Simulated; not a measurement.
Consider vertical energies of changing the electron count of C2H6BNSe, SMILES BCN=C[SeH] (the DFT code, driven from Python).

Script `ip.py`:
```python
'''Removing and adding an electron on C2H6BNSe at fixed geometry.'''

import dft as az
from ase import Atoms


def single_point(molecule, charge=0, unpaired=0):
    calc = (
        molecule.calculation()
        .basis(gaussian='def2-SVPD')
        .functional('r2scan')  # exchange and correlation
        .scf(lower_state_search='standard')  # control of the self-consistency loop
    )
    if charge:
        calc = calc.charge(charge)
    if unpaired:
        calc = calc.spin('collinear', total=unpaired)
    report = calc.run().report
    if report['published_state_doubts']:
        print('  doubts:', report['published_state_doubts'])
    return report['free_energy_ev']

atoms = Atoms(['B', 'C', 'N', 'C', 'Se', 'H', 'H', 'H', 'H', 'H', 'H'], positions=[
    [-0.625, 1.6599, 1.1178],
    [-0.8313, 0.348, 0.2923],
    [0.447, -0.192, 0.0029],
    [0.7082, -1.2821, -0.6349],
    [2.4029, -1.9664, -0.9824],
    [0.0353, 1.7321, 2.05],
    [-1.5651, 2.4494, 1.137],
    [-1.3804, -0.3508, 0.8936],
    [-1.3572, 0.5771, -0.6169],
    [-0.22, -1.8526, -0.9726],
    [2.4511, -1.1795, -2.2663],
])
geometry = az.Crystal.molecule_from_ase(atoms)

# delta-SCF style differences, no relaxation
parent = single_point(geometry, 0, 0)
cation = single_point(geometry, 1, 1)
print(f'E(N)   = {parent:.5f} eV')
print(f'E(N-1) = {cation:.5f} eV  (1 unpaired)')
print(f'vertical ionisation energy {cation - parent:.3f} eV')
anion = single_point(geometry, -1, 1)
print(f'E(N+1) = {anion:.5f} eV  (1 unpaired)')
print(f'vertical electron affinity {parent - anion:.3f} eV' + ('' if anion < parent else ' (unbound in this basis)'))
print(f'fundamental gap IP - EA = {cation + anion - 2 * parent:.3f} eV')
```

What does it cost to change the electron count at this fixed geometry?

At this unrelaxed geometry removing an electron costs 8.57 eV and adding one releases 0.29 eV.

What the script printed:

`python ip.py` gives:
```text
E(N)   = -69671.26005 eV
E(N-1) = -69662.69113 eV  (1 unpaired)
vertical ionisation energy 8.569 eV
E(N+1) = -69671.55152 eV  (1 unpaired)
vertical electron affinity 0.291 eV
fundamental gap IP - EA = 8.277 eV
```

Notes:
- The settings weren't tested for convergence.
- The geometry is a force-field or estimated start, not a minimum of this method, and the basis set is short of its limit. All parts are taken at fixed geometry, without zero-point energy. At an unrelaxed start these energies can be a whole eV from those at the minimum, and a small affinity can change sign.
- Wall time of the script: 3 min on 1 thread of Arm Neoverse V2, with other jobs on the host, peak memory 0.63 GiB.

(Lines on the test bed's own set-up are left out of the output.)
